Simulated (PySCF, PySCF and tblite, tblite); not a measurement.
# C₈H₁₀: telling isomers apart by computed NMR, part 2 of 3

PySCF and tblite. Atoms count from 0. Earlier steps stand in the parts before.

### 6 Shieldings, isomer A, conformer 3: PBE0/pcSseg-1

What the job is given:

```
{"job": {"xc": "PBE0", "basis": "pcSseg-1", "kind": "nmr", "pop": false}, "charge": 0, "multiplicity": 1}
C      2.711464     1.113987    -0.187644
C      1.699080     0.511337    -0.394944
C      0.483034    -0.255154    -0.610656
C      0.821624    -1.748473    -0.616385
C     -0.548000     0.113640     0.482557
C     -1.885499    -0.606803     0.291539
C     -0.769952     1.550035     0.462082
C     -0.980292     2.726666     0.413619
H      3.593823     1.655729    -0.020594
H      0.068700     0.026232    -1.587215
H      1.153792    -2.066013     0.370334
H     -0.040509    -2.342899    -0.907858
H      1.624846    -1.940730    -1.324863
H     -0.128069    -0.154614     1.460438
H     -2.276715    -0.421254    -0.707146
H     -1.774661    -1.678551     0.435106
H     -2.609282    -0.237786     1.015418
H     -1.152142     3.760969     0.387075
```

What it wrote:

```text
coarse grid: 14888 points
cycle   1  E = -310.1851628227  dE =  9.956e-01  |g| = 4.994e-01  |ddm| = 4.036e+00
cycle   2  E = -310.1999826441  dE = -1.482e-02  |g| = 4.449e-01  |ddm| = 1.184e+00
cycle   3  E = -310.2501207532  dE = -5.014e-02  |g| = 5.904e-02  |ddm| = 4.619e-01
cycle   4  E = -310.2501828259  dE = -6.207e-05  |g| = 5.657e-02  |ddm| = 8.883e-02
cycle   5  E = -310.2509578635  dE = -7.750e-04  |g| = 1.012e-02  |ddm| = 4.549e-02
cycle   6  E = -310.2509807834  dE = -2.292e-05  |g| = 2.073e-03  |ddm| = 9.741e-03
cycle   7  E = -310.2509818520  dE = -1.069e-06  |g| = 1.573e-04  |ddm| = 2.457e-03
final grid: 143384 points
cycle   8  E = -310.3036547586  dE = -5.172e-05  |g| = 7.814e-03  |ddm| = 6.143e-02
cycle   9  E = -310.3036499229  dE =  4.836e-06  |g| = 8.978e-03  |ddm| = 1.668e-02
cycle  10  E = -310.3036691633  dE = -1.924e-05  |g| = 2.805e-03  |ddm| = 9.428e-03
cycle  11  E = -310.3036710820  dE = -1.919e-06  |g| = 4.122e-04  |ddm| = 2.193e-03
cycle  12  E = -310.3036711194  dE = -3.746e-08  |g| = 1.189e-04  |ddm| = 5.517e-04
cycle  13  E = -310.3036711230  dE = -3.555e-09  |g| = 1.647e-05  |ddm| = 1.544e-04
cycle  14  E = -310.3036711231  dE = -5.855e-11  |g| = 4.677e-06  |ddm| = 2.165e-05
converged SCF energy = -310.3036711231

GIAO shielding tensors (ppm)
atom      isotropic    diamagn.    paramagn.     s11        s22        s33       span
  0 C      110.083     258.861    -148.777     40.891     43.482    245.877    204.985
  1 C       94.047     261.660    -167.613    -13.533     -1.713    297.386    310.919
  2 C      151.534     243.343     -91.809    142.584    146.227    165.791     23.206
  3 C      165.626     245.148     -79.522    154.486    157.078    185.315     30.830
  4 C      151.528     243.090     -91.562    142.559    146.236    165.788     23.228
  5 C      165.605     245.221     -79.616    154.443    157.078    185.296     30.853
  6 C       94.046     261.660    -167.614    -13.536     -1.714    297.388    310.924
  7 C      110.088     258.830    -148.742     40.879     43.489    245.897    205.018
  8 H       30.143      34.795      -4.652     24.857     25.151     40.422     15.564
  9 H       29.446      28.947       0.498     26.953     28.089     33.295      6.341
 10 H       30.794      28.876       1.919     27.453     28.619     36.311      8.857
 11 H       30.462      29.180       1.283     25.131     29.687     36.569     11.438
 12 H       30.205      27.691       2.513     25.631     28.118     36.864     11.233
 13 H       29.444      29.031       0.413     26.948     28.090     33.294      6.346
 14 H       30.794      28.877       1.917     27.453     28.622     36.306      8.853
 15 H       30.462      29.249       1.213     25.129     29.692     36.566     11.437
 16 H       30.205      27.792       2.413     25.634     28.116     36.864     11.230
 17 H       30.143      34.787      -4.644     24.857     25.150     40.422     15.565
```

Wall time 18 s (1 thread of Arm Neoverse V2, shared host).

Key values: HOMO -7.55 eV, LUMO 0.94 eV; dipole 1.06 D.

### 7 Averages, isomer A: properties at PBE0/pcSseg-1

What the job is given:

```
{"job": {"study": "conf", "smiles": "C#C[C@@H](C)[C@H](C)C#C", "search": {"seed": 4079, "n_embed": 200, "ff_keep": 30, "window": 2.5, "nmax": 7, "temps": [250, 298.15, 350], "t_ref": 298.15, "order": 0.0005}, "level": {"nmr": {"xc": "PBE0", "basis": "pcSseg-1"}}, "kind": "conf"}, "charge": 0, "multiplicity": 1}
C      2.721848     0.648546     1.237715
C      1.836381     0.476548     0.451283
C      0.744340     0.255846    -0.479330
C      0.736279    -1.200975    -0.949013
C     -0.595518     0.681058     0.175053
C     -0.956919    -0.173797     1.392352
C     -1.660810     0.627260    -0.809610
C     -2.529693     0.561013    -1.629863
H      3.508486     0.802493     1.914417
H      0.903867     0.903098    -1.352187
H      1.635939    -1.411530    -1.523511
H      0.709291    -1.880982    -0.101166
H     -0.132916    -1.381165    -1.578229
H     -0.485400     1.723852     0.501734
H     -1.822529     0.248238     1.898718
H     -1.201884    -1.190084     1.093682
H     -0.120294    -0.198558     2.087595
H     -3.299228     0.515455    -2.341297
```

What it wrote:

```text
conformer  sym    E(xTB)   E(DFT)   G(298.15 K)  weight  dipole/D
    1     C2      0.000    0.223    0.064   0.4591    0.735
    2     C2      0.067    0.000    0.000   0.5115    0.281
    3     C2      0.729    1.887    1.692   0.0294    1.061

mean shielding (ppm) by class
class atoms           250 K   298.15 K      350 K
  0 C  0,7          109.384    109.386    109.391
  1 C  1,6           95.537     95.538     95.529
  2 C  2,4          153.614    153.566    153.518
  3 C  3,5           167.25    167.163    167.088
  4 H  8,17          30.167     30.166     30.166
  5 H  9,13          29.104     29.113     29.122
  6 H  10,11,12      30.321     30.322     30.324
```

The search (ETKDG and KDG, MMFF94s, GFN2-xTB) embedded 200 structures, kept 3 distinct ones after the force field and 3 after xTB; 3 were carried on (window 2.5 kcal/mol at the search's own energies). Energies: PBE0/pcSseg-1 with D3(BJ).

The conformers at 298 K:

| no. | group | mirror pair | ΔE xTB | ΔE DFT | ΔG | weight (%) | μ (D) | C3–C2–C4–C5 (°) | A, B, C (GHz) |
| --- | --- | --- | --- | --- | --- | --- | --- | --- | --- |
| 1 | C2 | no | 0.00 | 0.22 | 0.06 | 45.9 | 0.73 | -175 | 2.28, 1.68, 1.61 |
| 2 | C2 | no | 0.07 | 0.00 | 0.00 | 51.1 | 0.28 | 59 | 3.78, 1.32, 1.18 |
| 3 | C2 | no | 0.73 | 1.89 | 1.69 | 2.9 | 1.06 | -61 | 2.41, 1.94, 1.14 |

Energies in kcal/mol. ΔG holds xTB vibrations and rotation, symmetry numbers and mirror pairs.

Weights (%) by temperature:

| no. | 250 K | 298 K | 350 K |
| --- | --- | --- | --- |
| 2 | 52.9 | 51.1 | 49.6 |
| 1 | 45.4 | 45.9 | 46.0 |
| 3 | 1.7 | 2.9 | 4.4 |

Other ways of weighting, at the same temperature:

| scheme | 2 | 1 | 3 | mean μ (D) |
| --- | --- | --- | --- | --- |
| DFT free energy | 51 | 46 | 3 | 0.51 |
| DFT energy, symmetry counted | 58 | 40 | 2 | 0.48 |
| DFT energy alone | 58 | 40 | 2 | 0.48 |
| xTB energy, symmetry counted | 41 | 46 | 13 | 0.59 |
| xTB free energy | 34 | 50 | 16 | 0.63 |
| lowest conformer only | 100 | 0 | 0 | 0.28 |
| equal weights | 33 | 33 | 33 | 0.69 |
| conformers found from three starts alone | 0 | 94 | 6 | 0.76 |

Shifts against references run at the same level (¹H TMS 31.72, ¹³C TMS 186.9 ppm of shielding), by class of atoms, at 298 K:

| atoms | environment | no. 2 | no. 1 | no. 3 | average |
| --- | --- | --- | --- | --- | --- |
| C1, C6 | alkyne carbon | 92.2 | 90.4 | 92.9 | 91.4 |
| C0, C7 | terminal alkyne carbon | 77.2 | 77.9 | 76.8 | 77.5 |
| C2, C4 | propargylic sp3 CH | 32.3 | 34.4 | 35.4 | 33.4 |
| C3, C5 | methyl carbon | 16.7 | 23.1 | 21.3 | 19.8 |
| H9, H13 | hydrogen on a propargylic sp3 CH | 2.83 | 2.37 | 2.27 | 2.60 |
| H8, H17 | hydrogen on a terminal alkyne carbon | 1.56 | 1.54 | 1.57 | 1.55 |
| H10, H11, H12 and 3 more | hydrogen on a methyl carbon | 1.34 | 1.46 | 1.23 | 1.39 |

Effective distances for nuclear Overhauser effects, ⟨r⁻⁶⟩^(−1/6) over all pairs of two classes (Å): H9···H10 2.78.

### 8 GFN2-xTB relaxation, isomer B, conformer 1

What the job is given:

```
{"job": {"xc": "GFN2-xTB", "basis": "xTB", "kind": "relax"}, "charge": 0, "multiplicity": 1}
C     -2.737300     1.028500     1.091700
C     -1.804600     0.571800     0.506500
C     -0.628700    -0.010500    -0.200000
C     -1.009700    -1.416900    -0.671700
C      0.635800     0.004700     0.690600
C      1.002900     1.423300     1.140300
C      1.799400    -0.564500    -0.040200
C      2.751100    -1.027000    -0.608400
H     -3.581600     1.439700     1.603500
H     -0.460200     0.596900    -1.097700
H     -0.236500    -1.859200    -1.304300
H     -1.163300    -2.096900     0.193500
H     -1.944600    -1.414700    -1.232900
H      0.459200    -0.599200     1.579300
H      0.229300     1.865700     1.784400
H      1.935800     1.416800     1.735000
H      1.159600     2.096600     0.291200
H      3.584300    -1.448800    -1.122500
```

What it wrote:

```text
step      E/eV     max force
  0    -600.94832    1.604
  1    -600.94541    3.744
  2    -601.00925    0.349
  3    -601.01888    0.405
  4    -601.03105    0.755
  5    -601.03253    1.414
  6    -601.04342    0.177
  7    -601.04486    0.120
  8    -601.04640    0.128
  9    -601.04739    0.104
 10    -601.04834    0.068
 11    -601.04908    0.077
 12    -601.05001    0.081
 13    -601.05096    0.092
 14    -601.05168    0.072
 15    -601.05208    0.052
 16    -601.05238    0.047
 17    -601.05268    0.052
 18    -601.05295    0.043
 19    -601.05317    0.037
 20    -601.05317    0.037
 21    -601.05327    0.032
 22    -601.05342    0.150
 23    -601.05348    0.122
 24    -601.05360    0.027
 25    -601.05367    0.021
 26    -601.05393    0.091
 27    -601.05405    0.197
 28    -601.05435    0.100
 29    -601.05457    0.064
 30    -601.05489    0.102
 31    -601.05509    0.107
 32    -601.05526    0.056
 33    -601.05536    0.026
 34    -601.05549    0.065
 35    -601.05566    0.097
 36    -601.05590    0.098
 37    -601.05611    0.054
 38    -601.05625    0.026
 39    -601.05636    0.051
 40    -601.05647    0.059
 41    -601.05660    0.043
 42    -601.05669    0.021
 43    -601.05673    0.020
 44    -601.05676    0.024
 45    -601.05679    0.017
 46    -601.05682    0.014
 47    -601.05684    0.014
 48    -601.05685    0.012
 49    -601.05686    0.007
 50    -601.05687    0.008
 51    -601.05689    0.013
 52    -601.05690    0.015
 53    -601.05692    0.010
 54    -601.05694    0.013
 55    -601.05697    0.019
 56    -601.05701    0.023
 57    -601.05703    0.016
 58    -601.05704    0.007
 59    -601.05704    0.007
 60    -601.05705    0.009
 61    -601.05706    0.009
 62    -601.05706    0.007
 63    -601.05706    0.006
 64    -601.05707    0.009
 65    -601.05707    0.010
 66    -601.05708    0.006
 67    -601.05708    0.005
 68    -601.05708    0.009
 69    -601.05709    0.013
 70    -601.05709    0.011
 71    -601.05710    0.005
 72    -601.05710    0.002
```

The energy fell by 0.109 eV, and the atoms moved 0.07 Å (root mean square).

GFN2-xTB relaxation, isomer B, conformer 2:

What the job is given:

```
{"job": {"xc": "GFN2-xTB", "basis": "xTB", "kind": "relax"}, "charge": 0, "multiplicity": 1}
C     -1.744500     1.922400     0.788100
C     -1.198500     1.124500     0.085700
C     -0.496900     0.128500    -0.763700
C     -1.463600    -1.011000    -1.102100
C      0.824100    -0.380400    -0.148800
C      0.674400    -1.024600     1.222900
C      1.838000     0.705700    -0.106000
C      2.666100     1.581400    -0.056100
H     -2.240700     2.639000     1.405800
H     -0.275600     0.630100    -1.713700
H     -2.345700    -0.649500    -1.633800
H     -0.978400    -1.768100    -1.727000
H     -1.831400    -1.518900    -0.180300
H      1.226500    -1.150500    -0.833900
H     -0.015300    -1.862700     1.203100
H      1.643800    -1.401800     1.589300
H      0.323700    -0.307200     1.979500
H      3.385500     2.349500    -0.020700
```

What it wrote:

```text
step      E/eV     max force
  0    -600.90236    1.148
  1    -600.92310    2.686
  2    -600.95629    0.657
  3    -600.97081    0.465
  4    -600.97498    0.779
  5    -600.98576    0.548
  6    -600.99185    0.257
  7    -600.99360    0.116
  8    -600.99496    0.119
  9    -600.99626    0.135
 10    -600.99707    0.089
 11    -600.99769    0.072
 12    -600.99832    0.108
 13    -600.99906    0.119
 14    -600.99983    0.079
 15    -601.00060    0.065
 16    -601.00135    0.074
 17    -601.00208    0.100
 18    -601.00274    0.077
 19    -601.00330    0.058
 20    -601.00383    0.065
 21    -601.00441    0.080
 22    -601.00497    0.075
 23    -601.00541    0.057
 24    -601.00571    0.038
 25    -601.00571    0.038
 26    -601.00583    0.041
 27    -601.00604    0.128
 28    -601.00627    0.030
 29    -601.00637    0.035
 30    -601.00667    0.073
 31    -601.00679    0.104
 32    -601.00691    0.086
 33    -601.00706    0.038
 34    -601.00727    0.042
 35    -601.00742    0.047
 36    -601.00759    0.038
 37    -601.00771    0.028
 38    -601.00779    0.031
 39    -601.00785    0.023
 40    -601.00791    0.022
 41    -601.00798    0.022
 42    -601.00806    0.030
 43    -601.00817    0.033
 44    -601.00829    0.036
 45    -601.00844    0.031
 46    -601.00859    0.026
 47    -601.00871    0.028
 48    -601.00884    0.033
 49    -601.00898    0.029
 50    -601.00911    0.027
 51    -601.00918    0.019
 52    -601.00920    0.011
 53    -601.00921    0.009
 54    -601.00922    0.008
 55    -601.00923    0.009
 56    -601.00924    0.006
 57    -601.00924    0.006
 58    -601.00925    0.005
 59    -601.00926    0.008
 60    -601.00926    0.007
 61    -601.00926    0.005
 62    -601.00927    0.005
 63    -601.00927    0.009
 64    -601.00928    0.011
 65    -601.00929    0.009
 66    -601.00930    0.006
 67    -601.00930    0.005
 68    -601.00930    0.007
 69    -601.00931    0.010
 70    -601.00932    0.009
 71    -601.00933    0.007
 72    -601.00934    0.007
 73    -601.00935    0.013
 74    -601.00936    0.014
 75    -601.00937    0.010
 76    -601.00938    0.006
 77    -601.00939    0.006
 78    -601.00940    0.009
 79    -601.00940    0.007
 80    -601.00941    0.003
```

Relaxing gained 0.107 eV and moved the atoms by 0.09 Å on average (rms).

### 9 Shieldings, isomer B, conformer 1: PBE0/pcSseg-1

What the job is given:

```
{"job": {"xc": "PBE0", "basis": "pcSseg-1", "kind": "nmr", "pop": false}, "charge": 0, "multiplicity": 1}
C     -2.683737     1.018167     1.116740
C     -1.753998     0.572869     0.508916
C     -0.630581    -0.003336    -0.207857
C     -0.986420    -1.423511    -0.656525
C      0.630044     0.004165     0.689791
C      0.985466     1.424451     1.138468
C      1.753401    -0.572399    -0.026858
C      2.682992    -1.018194    -0.634554
H     -3.501207     1.419298     1.637585
H     -0.428728     0.613283    -1.092944
H     -0.155226    -1.861627    -1.204537
H     -1.203787    -2.049232     0.207175
H     -1.864287    -1.407542    -1.298882
H      0.427467    -0.612025     1.575075
H      0.153733     1.861845     1.686217
H      1.863038     1.408634     1.781196
H      1.202779     2.050752     0.275151
H      3.500292    -1.419281    -1.155762
```

What it wrote:

```text
coarse grid: 14888 points
cycle   1  E = -310.1911114211  dE =  9.940e-01  |g| = 4.924e-01  |ddm| = 4.053e+00
cycle   2  E = -310.2063284310  dE = -1.522e-02  |g| = 4.341e-01  |ddm| = 1.185e+00
cycle   3  E = -310.2540844031  dE = -4.776e-02  |g| = 4.700e-02  |ddm| = 4.669e-01
cycle   4  E = -310.2541610938  dE = -7.669e-05  |g| = 4.271e-02  |ddm| = 6.671e-02
cycle   5  E = -310.2545893203  dE = -4.282e-04  |g| = 1.170e-02  |ddm| = 3.757e-02
cycle   6  E = -310.2546212063  dE = -3.189e-05  |g| = 2.057e-03  |ddm| = 1.002e-02
cycle   7  E = -310.2546222578  dE = -1.051e-06  |g| = 2.202e-04  |ddm| = 2.076e-03
final grid: 143384 points
cycle   8  E = -310.3069498303  dE = -4.756e-05  |g| = 7.574e-03  |ddm| = 6.459e-02
cycle   9  E = -310.3069463052  dE =  3.525e-06  |g| = 8.465e-03  |ddm| = 1.498e-02
cycle  10  E = -310.3069635448  dE = -1.724e-05  |g| = 2.504e-03  |ddm| = 8.392e-03
cycle  11  E = -310.3069650812  dE = -1.536e-06  |g| = 3.310e-04  |ddm| = 1.967e-03
cycle  12  E = -310.3069651059  dE = -2.468e-08  |g| = 9.991e-05  |ddm| = 3.722e-04
cycle  13  E = -310.3069651084  dE = -2.526e-09  |g| = 1.411e-05  |ddm| = 1.224e-04
cycle  14  E = -310.3069651085  dE = -4.650e-11  |g| = 4.533e-06  |ddm| = 1.863e-05
converged SCF energy = -310.3069651085

GIAO shielding tensors (ppm)
atom      isotropic    diamagn.    paramagn.     s11        s22        s33       span
  0 C      108.957     258.382    -149.425     38.203     43.037    245.633    207.430
  1 C       94.816     261.013    -166.198     -9.966     -3.109    297.523    307.489
  2 C      152.004     242.815     -90.812    141.921    148.109    165.982     24.061
  3 C      163.657     245.343     -81.686    150.206    155.362    185.401     35.195
  4 C      151.996     243.685     -91.689    141.927    148.105    165.957     24.030
  5 C      163.663     244.960     -81.297    150.227    155.358    185.404     35.177
  6 C       94.833     261.127    -166.294     -9.936     -3.083    297.518    307.454
  7 C      108.954     258.516    -149.562     38.198     43.017    245.646    207.448
  8 H       30.120      34.291      -4.171     24.808     25.083     40.470     15.662
  9 H       29.507      29.015       0.492     26.935     28.070     33.516      6.580
 10 H       29.731      29.411       0.320     24.044     29.879     35.270     11.225
 11 H       30.635      28.918       1.717     27.575     28.313     36.016      8.441
 12 H       30.238      28.237       2.001     25.837     27.838     37.039     11.202
 13 H       29.507      28.757       0.749     26.936     28.070     33.514      6.578
 14 H       29.730      28.978       0.752     24.042     29.883     35.266     11.224
 15 H       30.239      27.735       2.504     25.838     27.837     37.042     11.203
 16 H       30.634      28.699       1.935     27.574     28.310     36.018      8.443
 17 H       30.120      34.335      -4.215     24.807     25.082     40.469     15.662
```

It took 18 s on 1 thread of Arm Neoverse V2, shared host.

In short: HOMO -7.61 eV, LUMO 0.88 eV; dipole 0.00 D.

### 10 Shieldings, isomer B, conformer 2: PBE0/pcSseg-1

What the job is given:

```
{"job": {"xc": "PBE0", "basis": "pcSseg-1", "kind": "nmr", "pop": false}, "charge": 0, "multiplicity": 1}
C     -1.635597     1.878417     0.820328
C     -1.107774     1.094648     0.086422
C     -0.483055     0.117828    -0.787506
C     -1.466432    -1.014558    -1.096428
C      0.835172    -0.406767    -0.165113
C      0.639094    -1.003637     1.230476
C      1.797640     0.680130    -0.105082
C      2.578573     1.585487    -0.063619
H     -2.093018     2.577906     1.454062
H     -0.225187     0.624238    -1.727463
H     -2.336804    -0.618315    -1.615162
H     -0.995277    -1.762860    -1.731105
H     -1.807947    -1.492171    -0.181473
H      1.237756    -1.180478    -0.832499
H      0.012231    -1.890954     1.186121
H      1.602035    -1.283832     1.652662
H      0.170971    -0.272843     1.886440
H      3.268858     2.374080    -0.022716
```

What it wrote:

```text
coarse grid: 14888 points
cycle   1  E = -310.1865816017  dE =  9.951e-01  |g| = 5.008e-01  |ddm| = 4.011e+00
cycle   2  E = -310.1994843734  dE = -1.290e-02  |g| = 4.539e-01  |ddm| = 1.161e+00
cycle   3  E = -310.2519065451  dE = -5.242e-02  |g| = 5.385e-02  |ddm| = 4.916e-01
cycle   4  E = -310.2520405596  dE = -1.340e-04  |g| = 4.826e-02  |ddm| = 8.550e-02
cycle   5  E = -310.2525900180  dE = -5.495e-04  |g| = 1.217e-02  |ddm| = 4.326e-02
cycle   6  E = -310.2526232960  dE = -3.328e-05  |g| = 2.669e-03  |ddm| = 1.207e-02
cycle   7  E = -310.2526247360  dE = -1.440e-06  |g| = 1.161e-03  |ddm| = 2.804e-03
final grid: 143384 points
cycle   8  E = -310.3048135061  dE = -5.308e-05  |g| = 8.168e-03  |ddm| = 6.610e-02
cycle   9  E = -310.3048066994  dE =  6.807e-06  |g| = 9.739e-03  |ddm| = 1.677e-02
cycle  10  E = -310.3048292998  dE = -2.260e-05  |g| = 2.628e-03  |ddm| = 9.192e-03
cycle  11  E = -310.3048309711  dE = -1.671e-06  |g| = 4.005e-04  |ddm| = 2.023e-03
cycle  12  E = -310.3048310013  dE = -3.012e-08  |g| = 1.878e-04  |ddm| = 5.066e-04
cycle  13  E = -310.3048310080  dE = -6.764e-09  |g| = 9.190e-05  |ddm| = 2.095e-04
cycle  14  E = -310.3048310101  dE = -2.042e-09  |g| = 1.427e-05  |ddm| = 8.344e-05
cycle  15  E = -310.3048310101  dE = -5.173e-11  |g| = 2.002e-06  |ddm| = 1.793e-05
converged SCF energy = -310.3048310101

GIAO shielding tensors (ppm)
atom      isotropic    diamagn.    paramagn.     s11        s22        s33       span
  0 C      108.876     258.486    -149.610     33.553     42.426    250.648    217.095
  1 C       96.643     264.958    -168.314     -7.163      2.564    294.529    301.692
  2 C      152.353     241.387     -89.034    141.861    151.168    164.030     22.170
  3 C      165.251     245.062     -79.811    146.088    161.478    188.187     42.099
  4 C      154.507     243.218     -88.711    142.153    153.784    167.583     25.430
  5 C      170.560     246.001     -75.441    160.665    164.014    187.000     26.336
  6 C       93.914     261.098    -167.184    -14.408     -1.438    297.587    311.995
  7 C      110.779     258.740    -147.961     39.070     45.937    247.332    208.262
  8 H       30.167      34.672      -4.505     24.689     25.070     40.741     16.051
  9 H       28.742      28.744      -0.002     25.600     26.806     33.820      8.221
 10 H       30.198      27.545       2.653     25.711     27.850     37.034     11.322
 11 H       30.894      28.781       2.113     26.183     28.399     38.100     11.918
 12 H       30.402      29.182       1.220     26.389     29.910     34.908      8.518
 13 H       29.375      29.182       0.192     25.220     28.174     34.730      9.510
 14 H       30.660      29.782       0.878     25.319     29.486     37.175     11.856
 15 H       30.481      28.341       2.140     25.923     28.301     37.219     11.296
 16 H       29.916      29.444       0.472     25.461     30.134     34.155      8.694
 17 H       30.173      34.695      -4.521     24.834     25.096     40.591     15.756
```

Run time: 18 s. Hardware: 1 thread of Arm Neoverse V2, shared host.

Key values: HOMO -7.61 eV, LUMO 0.98 eV; dipole 0.92 D.

(Continued in part 3 of 3.)
